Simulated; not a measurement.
# SiB4N: a trial structure relaxed, part 3 of 3

Aim: relax a trial structure of SiB4N and see where it ends.

DFT PBE, scalar-relativistic, plane waves, PAW. Earlier steps stand in the parts before.

## (6) Full relaxation

The end of the coarse run is made exact in the group found at a tolerance of 0.06 Å and reduced to its primitive cell.

input.yaml reads:

```yaml
crystal:
  lattice:
    - [0.0, 2.7949432004, 2.7949432004]
    - [2.7949432004, 0.0, 2.7949432004]
    - [2.7949432004, 2.7949432004, 0.0]
  atoms:
    - { symbol: Si, position: [0.0, 0.0, 0.0] }
    - { symbol: B, position: [0.6242521927, 0.6242521927, 0.1272434219] }
    - { symbol: B, position: [0.6242521927, 0.1272434219, 0.6242521927] }
    - { symbol: B, position: [0.1272434219, 0.6242521927, 0.6242521927] }
    - { symbol: B, position: [0.6242521927, 0.6242521927, 0.6242521927] }
    - { symbol: "N", position: [0.25, 0.25, 0.25] }
basis:
  ecutwfc: 420
kpoints:
  mp_grid: { grid: [12, 12, 12] }
hamiltonian:
  xc: pbe
scf:
  occupations: { method: gaussian, width: 0.1 }
output:
  forces: true
  stress: true
  eigenvalues: true
relax:
  adjacent_minimum: "off"
  f_tol: 0.01
  max_steps: 80
  cell: { stress_tol: 0.05 }
```

On the command line:

```console
> dft run input.yaml --threads 1 --pin off --max-ram 2560MiB --backend cpu --events-out ev --progress --plain --runs-dir out
```

Output:

```text
Warning: RAYON_NUM_THREADS=1 ignored (pool sized by the plan → 1); use --threads N
Engine: dft, x86_64-unknown-linux-gnu
Pseudopotentials: kind: paw
Pseudopotential: Si, paw, valence charge 4, recommended cutoff 420 eV (normal), Si.paw
Pseudopotential: B, paw, valence charge 3, recommended cutoff 420 eV (normal), B.paw
Pseudopotential: N, paw, valence charge 5, recommended cutoff 420 eV (normal), N.paw
Functional definition: PBE
  parameter kappa = 0.804
  parameter beta = 0.06672455060314922
  exchange = pbe_x(kappa = kappa, mu = beta*pi^2/3)
  correlation = pbe_c(beta = beta)
Crystal: 6 atoms, lattice volume = 43.667 Å³
Basis set: ecut = 420 eV, 869 PW (Γ), exchange–correlation on 54×54×54 points (8 copies of the dense FFT grid, shifted against one another)
Bands: 17, of which v1, the nominal top of the filled ones, is band 11 counted from 1 (10 counted from 0)
Symmetry: 24 space group operations
Space group: F-43m (ITA 216), of the structure as read, at distance tolerance 3.5e-5 Å
k-points: 72 of 1728 (time reversal used)
Non-local potential: Si, projectors of the file, l = 0: 2, l = 1: 2, l = 2: 2
Non-local potential: B, projectors of the file, l = 0: 2, l = 1: 2, l = 2: 1
Non-local potential: N, projectors of the file, l = 0: 2, l = 1: 2, l = 2: 1
PAW form: soft (Blöchl's): semilocal exchange-correlation on the pseudo side does not see the compensation charge
PAW one-centre angular grid: Si, 110 points (default); XC on 64 Gauss nodes
PAW one-centre angular grid: B, 110 points (default); XC on 64 Gauss nodes
PAW one-centre angular grid: N, 110 points (default); XC on 64 Gauss nodes
Initial density: superposition of atomic densities (neutral atoms: chi_scale 0, normalization atom), corrected by the library's trained network
Initial wavefunctions: pseudopotential atomic-orbital guess
Functional: x = pbe(κ = 0.804, μ = 0.2195149727645171), c = pbe(β = 0.06672455060314922)
SCF iter   1: F=—  HF=-1632.952887 eV  |F-HF|=—  |Δ(HF+E_count)|=         —  Δρ=1.28e-2  dr2=7.39e-2  ethr=1.77e-3  ⟨swp⟩=5.3  Hψ=6570  notcnv=0
preconditioner: auto → Kerker (q_TF=auto, 2.415 Å⁻¹)  [metal: Δε(μ)=0.039 eV  Ē_g=10.694 eV  σ=0.100 eV  W_gap=0.21  n_scr=14 (ndim 8)  ℏωp=25.8 eV  f_vac=0.000  D(μ)=2.34/eV (n_scr^D=14)]
SCF iter   2: F=—  HF=-1632.945220 eV  |F-HF|=—  |Δ(HF+E_count)|=   7.67e-3  Δρ=6.84e-3  dr2=2.15e-2  ethr=3.52e-4  ⟨swp⟩=1.0  Hψ=1800  notcnv=0
SCF iter   3: F=—  HF=-1632.942141 eV  |F-HF|=—  |Δ(HF+E_count)|=   3.08e-3  Δρ=5.41e-4  dr2=6.99e-5  ethr=1.02e-4  ⟨swp⟩=1.5  Hψ=1251  notcnv=0
SCF iter   4: F=—  HF=-1632.942111 eV  |F-HF|=—  |Δ(HF+E_count)|=   3.02e-5  Δρ=8.57e-5  dr2=3.23e-6  ethr=3.33e-7  ⟨swp⟩=2.2  Hψ=1847  notcnv=0
iter 5 did not close the SCF: its close was put off for the readings that it lacked (scf_convergence_deferred on its scf_iter line)
SCF iter   5: F=-1632.942110 eV  HF=-1632.942110 eV  |F-HF|=1.26e-8  |Δ(HF+E_count)|=   5.16e-7  Δρ=1.01e-5  dr2=2.93e-8  ethr=1.54e-8  ⟨swp⟩=2.2  Hψ=1906  notcnv=0
SCF iter   6: F=-1632.942110 eV  HF=-1632.942110 eV  |F-HF|=1.59e-10  |Δ(HF+E_count)|=   4.32e-9  Δρ=9.08e-7  dr2=2.99e-10  ethr=1.40e-10  ⟨swp⟩=4.7  Hψ=4932  notcnv=0
SCF 1 converged in 6 iterations: F = -1632.942110 eV  dr2 = 2.99e-10
relax step   1: F+E_penalty+E_count = -1632.94211038 eV  Δ(F+E_penalty+E_count) = +0.000e0 eV  max|allowed force component| = 4.424e-2 eV/Å  Δτ_max = 0.0000 Å  P = -1.126 GPa  Ω = 43.667 Å³  (6 SCF iters, dr2 threshold 1.00e-7 eV, accepted)
Crystal: 6 atoms, lattice volume = 43.544 Å³
Initial density: handed on by an earlier stage of this run
Initial wavefunctions: those handed on with the density
iter 1 solved again at ethr=9.95e-7 eV; its pass at ethr=3.10e-3 eV (dr2=2.09e-4 eV) is discarded
SCF iter   1: F=—  HF=-1632.943417 eV  |F-HF|=—  |Δ(HF+E_count)|=         —  Δρ=5.14e-4  dr2=2.13e-4  ethr=9.95e-7  ⟨swp⟩=1.0  Hψ=6446  notcnv=0
preconditioner: auto → Kerker (q_TF=auto, 2.416 Å⁻¹)  [metal: Δε(μ)=0.024 eV  Ē_g=10.720 eV  σ=0.100 eV  W_gap=0.14  n_scr=14 (ndim 8)  ℏωp=25.8 eV  f_vac=0.000  D(μ)=2.43/eV (n_scr^D=14)]
SCF iter   2: F=—  HF=-1632.943369 eV  |F-HF|=—  |Δ(HF+E_count)|=   4.71e-5  Δρ=3.03e-4  dr2=7.62e-5  ethr=9.95e-7  ⟨swp⟩=1.0  Hψ=1224  notcnv=0
iter 3 did not close the SCF: its close was put off for the readings that it lacked (scf_convergence_deferred on its scf_iter line)
SCF iter   3: F=-1632.943349 eV  HF=-1632.943349 eV  |F-HF|=1.66e-7  |Δ(HF+E_count)|=   2.02e-5  Δρ=2.27e-5  dr2=2.68e-7  ethr=3.63e-7  ⟨swp⟩=2.6  Hψ=1872  notcnv=0
iter 4 did not close the SCF: its close was put off for the readings that it lacked (scf_convergence_deferred on its scf_iter line)
SCF iter   4: F=-1632.943349 eV  HF=-1632.943349 eV  |F-HF|=1.78e-9  |Δ(HF+E_count)|=   6.25e-8  Δρ=2.79e-6  dr2=3.44e-9  ethr=1.28e-9  ⟨swp⟩=2.1  Hψ=1979  notcnv=0
iter 5 did not close the SCF: its close was put off for the readings that it lacked (scf_convergence_deferred on its scf_iter line)
SCF iter   5: F=-1632.943349 eV  HF=-1632.943349 eV  |F-HF|=4.12e-11  |Δ(HF+E_count)|=  8.12e-10  Δρ=5.33e-7  dr2=1.03e-10  ethr=1.64e-11  ⟨swp⟩=2.2  Hψ=2023  notcnv=0
SCF iter   6: F=-1632.943349 eV  HF=-1632.943349 eV  |F-HF|=2.27e-13  |Δ(HF+E_count)|=  1.84e-11  Δρ=8.03e-8  dr2=2.20e-12  ethr=1.00e-12  ⟨swp⟩=1.0  Hψ=2736  notcnv=0
SCF 2 converged in 6 iterations: F = -1632.943349 eV  dr2 = 2.20e-12
relax step   2: F+E_penalty+E_count = -1632.94334919 eV  Δ(F+E_penalty+E_count) = -1.239e-3 eV  max|allowed force component| = 3.826e-2 eV/Å  Δτ_max = 0.0010 Å  P = -0.573 GPa  Ω = 43.544 Å³  energy of the carried Pulay correction = +2.928e-4 eV  (6 SCF iters, dr2 threshold 6.00e-7 eV, accepted)
Crystal: 6 atoms, lattice volume = 43.399 Å³
iter 1 solved again at ethr=7.41e-6 eV; its pass at ethr=3.10e-3 eV (dr2=1.56e-3 eV) is discarded
SCF iter   1: F=—  HF=-1632.945318 eV  |F-HF|=—  |Δ(HF+E_count)|=         —  Δρ=1.41e-3  dr2=1.59e-3  ethr=7.41e-6  ⟨swp⟩=1.0  Hψ=6464  notcnv=0
preconditioner: auto → Kerker (q_TF=auto, 2.417 Å⁻¹)  [metal: Δε(μ)=0.055 eV  Ē_g=10.753 eV  σ=0.100 eV  W_gap=0.29  n_scr=14 (ndim 8)  ℏωp=25.8 eV  f_vac=0.000  D(μ)=2.37/eV (n_scr^D=14)]
SCF iter   2: F=—  HF=-1632.944924 eV  |F-HF|=—  |Δ(HF+E_count)|=   3.94e-4  Δρ=7.96e-4  dr2=5.14e-4  ethr=7.41e-6  ⟨swp⟩=1.0  Hψ=1224  notcnv=0
SCF iter   3: F=—  HF=-1632.944721 eV  |F-HF|=—  |Δ(HF+E_count)|=   2.03e-4  Δρ=6.32e-5  dr2=2.03e-6  ethr=2.45e-6  ⟨swp⟩=2.4  Hψ=1886  notcnv=0
iter 4 did not close the SCF: its close was put off for the readings that it lacked (scf_convergence_deferred on its scf_iter line)
SCF iter   4: F=-1632.944721 eV  HF=-1632.944721 eV  |F-HF|=1.85e-8  |Δ(HF+E_count)|=   1.35e-8  Δρ=8.39e-6  dr2=3.13e-8  ethr=9.66e-9  ⟨swp⟩=2.1  Hψ=1717  notcnv=0
iter 5 did not close the SCF: its close was put off for the readings that it lacked (scf_convergence_deferred on its scf_iter line)
SCF iter   5: F=-1632.944721 eV  HF=-1632.944721 eV  |F-HF|=3.11e-10  |Δ(HF+E_count)|=   6.40e-9  Δρ=1.10e-6  dr2=6.12e-10  ethr=1.49e-10  ⟨swp⟩=2.4  Hψ=2016  notcnv=0
SCF iter   6: F=-1632.944721 eV  HF=-1632.944721 eV  |F-HF|=3.64e-12  |Δ(HF+E_count)|=  8.84e-11  Δρ=2.32e-7  dr2=1.53e-11  ethr=2.92e-12  ⟨swp⟩=1.0  Hψ=3154  notcnv=0
SCF 3 converged in 6 iterations: F = -1632.944721 eV  dr2 = 1.53e-11
relax step   3: F+E_penalty+E_count = -1632.94472127 eV  Δ(F+E_penalty+E_count) = -1.372e-3 eV  max|allowed force component| = 8.232e-3 eV/Å  Δτ_max = 0.0050 Å  P = +0.122 GPa  Ω = 43.399 Å³  energy of the carried Pulay correction = +6.417e-4 eV  (6 SCF iters, dr2 threshold 6.00e-7 eV, accepted)
Crystal: 6 atoms, lattice volume = 43.427 Å³
iter 1 solved again at ethr=6.40e-7 eV; its pass at ethr=3.10e-3 eV (dr2=1.34e-4 eV) is discarded
SCF iter   1: F=—  HF=-1632.944763 eV  |F-HF|=—  |Δ(HF+E_count)|=         —  Δρ=4.01e-4  dr2=1.37e-4  ethr=6.40e-7  ⟨swp⟩=1.0  Hψ=6451  notcnv=0
preconditioner: auto → Kerker (q_TF=auto, 2.417 Å⁻¹)  [metal: Δε(μ)=0.057 eV  Ē_g=10.748 eV  σ=0.100 eV  W_gap=0.30  n_scr=14 (ndim 8)  ℏωp=25.8 eV  f_vac=0.000  D(μ)=2.38/eV (n_scr^D=14)]
SCF iter   2: F=—  HF=-1632.944732 eV  |F-HF|=—  |Δ(HF+E_count)|=   3.08e-5  Δρ=2.16e-4  dr2=4.11e-5  ethr=6.40e-7  ⟨swp⟩=1.0  Hψ=1224  notcnv=0
SCF iter   3: F=—  HF=-1632.944705 eV  |F-HF|=—  |Δ(HF+E_count)|=   2.67e-5  Δρ=1.84e-5  dr2=9.06e-8  ethr=1.96e-7  ⟨swp⟩=2.5  Hψ=1886  notcnv=0
SCF iter   4: F=—  HF=-1632.944705 eV  |F-HF|=—  |Δ(HF+E_count)|=   5.76e-7  Δρ=2.92e-6  dr2=2.13e-9  ethr=4.32e-10  ⟨swp⟩=2.3  Hψ=1974  notcnv=0
iter 5 did not close the SCF: its close was put off for the readings that it lacked (scf_convergence_deferred on its scf_iter line)
SCF iter   5: F=-1632.944705 eV  HF=-1632.944705 eV  |F-HF|=7.73e-12  |Δ(HF+E_count)|=  1.46e-10  Δρ=3.59e-7  dr2=3.88e-11  ethr=1.01e-11  ⟨swp⟩=2.1  Hψ=1900  notcnv=0
SCF iter   6: F=-1632.944705 eV  HF=-1632.944705 eV  |F-HF|=2.27e-13  |Δ(HF+E_count)|=  2.73e-12  Δρ=4.90e-8  dr2=6.68e-13  ethr=1.00e-12  ⟨swp⟩=1.0  Hψ=2736  notcnv=0
SCF 4 converged in 6 iterations: F = -1632.944705 eV  dr2 = 6.68e-13
relax step   4: F+E_penalty+E_count = -1632.94470484 eV  Δ(F+E_penalty+E_count) = +1.643e-5 eV  max|allowed force component| = 7.634e-5 eV/Å  Δτ_max = 0.0014 Å  P = +0.005 GPa  Ω = 43.427 Å³  energy of the carried Pulay correction = +5.740e-4 eV  (6 SCF iters, dr2 threshold 3.72e-8 eV, accepted)
Initial wavefunctions: pseudopotential atomic-orbital guess (no wavefunctions were taken with the density)
iter 1 solved again at ethr=1.24e-7 eV; its pass at ethr=3.10e-3 eV (dr2=2.61e-5 eV) is discarded
SCF iter   1: F=—  HF=-1632.944110 eV  |F-HF|=—  |Δ(HF+E_count)|=         —  Δρ=2.50e-5  dr2=4.86e-8  ethr=1.24e-7  ⟨swp⟩=3.0  Hψ=9569  notcnv=0
preconditioner: auto → Kerker (q_TF=auto, 2.417 Å⁻¹)  [metal: Δε(μ)=0.058 eV  Ē_g=10.747 eV  σ=0.100 eV  W_gap=0.30  n_scr=14 (ndim 8)  ℏωp=25.8 eV  f_vac=0.000  D(μ)=2.38/eV (n_scr^D=14)]
SCF iter   2: F=—  HF=-1632.944100 eV  |F-HF|=—  |Δ(HF+E_count)|=   9.97e-6  Δρ=1.28e-5  dr2=1.10e-8  ethr=2.32e-10  ⟨swp⟩=2.5  Hψ=1980  notcnv=0
SCF iter   3: F=—  HF=-1632.944100 eV  |F-HF|=—  |Δ(HF+E_count)|=   2.72e-8  Δρ=1.03e-6  dr2=1.39e-10  ethr=5.24e-11  ⟨swp⟩=2.0  Hψ=1997  notcnv=0
iter 4 did not close the SCF: its close was put off for the readings that it lacked (scf_convergence_deferred on its scf_iter line)
SCF iter   4: F=-1632.944100 eV  HF=-1632.944100 eV  |F-HF|=3.18e-12  |Δ(HF+E_count)|=  1.47e-10  Δρ=1.22e-7  dr2=6.06e-12  ethr=1.00e-12  ⟨swp⟩=2.1  Hψ=2009  notcnv=0
iter 5 did not close the SCF: its close was put off for the readings that it lacked (scf_convergence_deferred on its scf_iter line)
SCF iter   5: F=-1632.944100 eV  HF=-1632.944100 eV  |F-HF|=1.14e-12  |Δ(HF+E_count)|=  2.27e-13  Δρ=2.91e-8  dr2=5.96e-13  ethr=1.00e-12  ⟨swp⟩=1.0  Hψ=1224  notcnv=0
iter 6 did not close the SCF: its close was put off for the readings that it lacked (scf_convergence_deferred on its scf_iter line)
SCF iter   6: F=-1632.944100 eV  HF=-1632.944100 eV  |F-HF|=4.55e-13  |Δ(HF+E_count)|=  2.27e-13  Δρ=2.72e-9  dr2=2.05e-15  ethr=1.00e-12  ⟨swp⟩=1.0  Hψ=1224  notcnv=0
iter 7 did not close the SCF: its close was put off for the readings that it lacked (scf_convergence_deferred on its scf_iter line)
SCF iter   7: F=-1632.944100 eV  HF=-1632.944100 eV  |F-HF|=2.27e-13  |Δ(HF+E_count)|=  2.27e-13  Δρ=6.06e-10  dr2=1.57e-16  ethr=1.00e-12  ⟨swp⟩=1.0  Hψ=1224  notcnv=0
SCF iter   8: F=-1632.944100 eV  HF=-1632.944100 eV  |F-HF|=2.27e-13  |Δ(HF+E_count)|=  9.09e-13  Δρ=1.50e-10  dr2=8.06e-18  ethr=1.00e-12  ⟨swp⟩=1.0  Hψ=2736  notcnv=0
SCF 5 converged in 8 iterations: F = -1632.944100 eV  dr2 = 8.06e-18
relax step   5: F+E_penalty+E_count = -1632.94409978 eV  Δ(F+E_penalty+E_count) = +6.051e-4 eV  max|allowed force component| = 6.810e-6 eV/Å  Δτ_max = 0.0000 Å  P = -0.015 GPa  Ω = 43.427 Å³  stress off target by 1.46e-2 GPa  SCF on the basis re-selected at this cell (its energy is not comparable with the rows above)  (8 SCF iters)
basis re-selected at this cell: Δ(F+E_penalty+E_count) = +6.051e-4 eV, ΔP = -0.020 GPa vs the last step (what re-selecting the basis moved, of the pressure what is left beyond the Pulay correction that the steps carried, after the strain that the cell walked since its last selection, with what the two solves' SCF thresholds leave and, on support functions, any second-order correction that the steps lacked; it is no measure of the basis error at this ecutwfc). This SCF's stress stands 1.46e-2 GPa from its target on what of the cell is left free (relax.cell.stress_tol is 5.00e-2 GPa) and its largest allowed force component is 6.81e-6 eV/Å (relax.f_tol is 1.00e-2 eV/Å): within both
SCF converged after 8 iterations
Free energy (F): -1632.944100 eV
Harris-Foulkes:  -1632.944100 eV  (|F-HF|=2.27e-13)
Internal energy: -1632.932197 eV  (E = F + TS)
E sigma→0 (E₀):  -1632.938148 eV
Entropy (-TS):   -0.011903 eV (-1.984 meV/atom)
Fermi energy:    12.911849 eV
--- Per-component energies (eV) ---
  E_band       = 116.184371
  E_kinetic    = 358.829751
  E_local      = -152.695523  (includes V_loc(G=0)·N_el)
  E_nonlocal   = 117.753421
  E_hartree    = 49.062941
  E_xc         = -243.918384
  E_vxc        = -276.341529  (∫ρ·V_xc dr)
  E_paw        = -951.645005  (= ΣΔE_a)
  E_vpaw       = -29.487711  (= ΣTr[D̂ρ^β])
  E_aug_tail   = 0.000079  (compensation charges beyond the density's cutoff)
  E_ewald      = -810.319477
  E_smearing   = -0.011903  (= −TS)
  E_closure    = 0.000000  (closes the sum)
  Σ components = -1632.944100   (vs F -1632.944100, Δ=0.00e0)
--- Forces (eV/Å), atoms counted from 1 ---
  atom   1  Si    -0.00000000     0.00000000     0.00000000
  atom   2  B      0.00000681     0.00000681    -0.00000681
  atom   3  B      0.00000681    -0.00000681     0.00000681
  atom   4  B     -0.00000681     0.00000681     0.00000681
  atom   5  B     -0.00000681    -0.00000681    -0.00000681
  atom   6  N     -0.00000000     0.00000000     0.00000000
  max |Σ_I F_I| component: 6.99e-16 eV/Å
--- Stress (GPa, compression-positive) ---
       -0.014623      -0.000000      -0.000000
       -0.000000      -0.014623      -0.000000
       -0.000000      -0.000000      -0.014623
  P = ⅓ Tr σ = -0.0146 GPa (-0.146 kbar)
--- Band table (eV; the first three rows and the last of 72) ---
  k-point 0: bands = ["-5.7742", "2.0057", "4.5382", "5.9376", "5.9376", "5.9376", "8.5393", "8.5393", "8.5393", "10.4902", "10.4902", "11.4213", "12.2250", "12.2250", "12.2250", "20.0822", "20.0822"]
  k-point 1: bands = ["-5.6964", "1.8383", "4.3283", "5.6872", "5.8763", "5.8763", "8.6092", "8.6092", "8.8976", "10.1649", "10.1649", "11.5174", "12.7628", "12.7628", "12.7693", "19.7638", "20.0784"]
  k-point 2: bands = ["-5.4649", "1.3129", "3.7943", "5.4440", "5.7450", "5.7450", "8.4884", "8.4884", "9.3262", "10.0486", "10.0486", "12.3473", "13.7591", "13.7591", "13.8807", "18.9643", "19.9943"]
  k-point 71: bands = ["-2.8764", "-0.1457", "-0.0324", "0.6148", "6.5887", "6.6625", "7.0120", "9.5000", "12.7455", "12.9218", "13.5813", "14.2867", "15.0458", "16.3139", "17.3620", "18.8863", "19.0658"]
--- Relaxed structure (4 steps of the walk, 4 accepted, 1 SCFs on fresh bases) ---
  F+E_penalty+E_count = -1632.94409978 eV   max|allowed force component| = 6.810e-6 eV/Å   (the final SCF, on the basis selected at the relaxed cell)
  cell:  # Å, volume = 43.4274 Å³
    - [7.310138363641276e-33, 2.7898323739026445, 2.7898323739026445]
    - [2.7898323739026445, -2.2935543823807336e-34, 2.7898323739026445]
    - [2.7898323739026445, 2.7898323739026445, 3.0406666700771643e-34]
  atoms:
    - { symbol: Si, position: [2.2628412169259502e-20, -3.232630309894109e-21, 9.69789092968292e-21] }
    - { symbol: B, position: [0.6234815192117654, 0.6234815192117654, 0.12955544236470362] }
    - { symbol: B, position: [0.6234815192117654, 0.12955544236470362, 0.6234815192117655] }
    - { symbol: B, position: [0.12955544236470362, 0.6234815192117654, 0.6234815192117655] }
    - { symbol: B, position: [0.6234815192117654, 0.6234815192117654, 0.6234815192117654] }
    - { symbol: N, position: [0.25, 0.25, 0.25] }
```

It took 57 s on 1 thread of Intel Xeon at 2.50GHz (Skylake/Cascade Lake), shared host; peak memory 0.4 GiB.

Relaxation path:

```
step  E - E(step 1) (eV/cell)  largest force component (eV/Å)  pressure (GPa)  volume (Å³)
   1                   0.0000                          0.0442           -1.13        43.67
   2                  -0.0012                          0.0383           -0.57        43.54
   3                  -0.0026                          0.0082            0.12        43.40
   4                  -0.0026                          0.0001            0.01        43.43
   5                  -0.0020                          0.0000           -0.01        43.43
```

Step 1 is the start. Step 5 repeats the geometry before it on a plane-wave basis chosen anew for that cell, so its energy need not be comparable with the rows above.

Lengths and angles in the start's conventional setting:

|  | before | after | change |
| --- | --- | --- | --- |
| a (Å) | 5.590 | 5.580 | -0.2 % |
| b (Å) | 5.590 | 5.580 | -0.2 % |
| c (Å) | 5.590 | 5.580 | -0.2 % |
| volume (Å³/atom) | 7.28 | 7.24 | -0.5 % |
| shortest distance (Å) | 1.965 | 1.949 | -0.8 % |
| space group (0.01 Å) | F-43m | F-43m | same |

The run keeps the 24 symmetry operations of the start, so it could not have lowered the symmetry.

## (7) Outcome

The summary covers parts 1 to 3. Changes of volume or cell count from the first structure of part 1.

| quantity | value |
| --- | --- |
| symmetry at the end (tolerance 0.05 Å) | space group F-43m (No. 216) |
| conventional cell | a = 5.580 Å, b = 5.580 Å, c = 5.580 Å, α = 90.00°, β = 90.00°, γ = 90.00° |
| volume | 7.24 Å³/atom |
| energy over the elements (uncorrected; H, N, O, F and Cl as molecules) | +1.76 eV/atom |
| gap on the mesh | none (metal) |

What this shows: The space group F-43m (No. 216) is kept, and the volume per atom shrinks by 23.1 % from the first guess. The formation energy is positive, so the separate elements lie lower. No finished test with a distortion of lower symmetry is shown, so the end may be a saddle point. A spin-polarised run here lost its starting moments, which speaks against magnetism, though one start doesn't rule it out. Other magnetic orders were not searched.
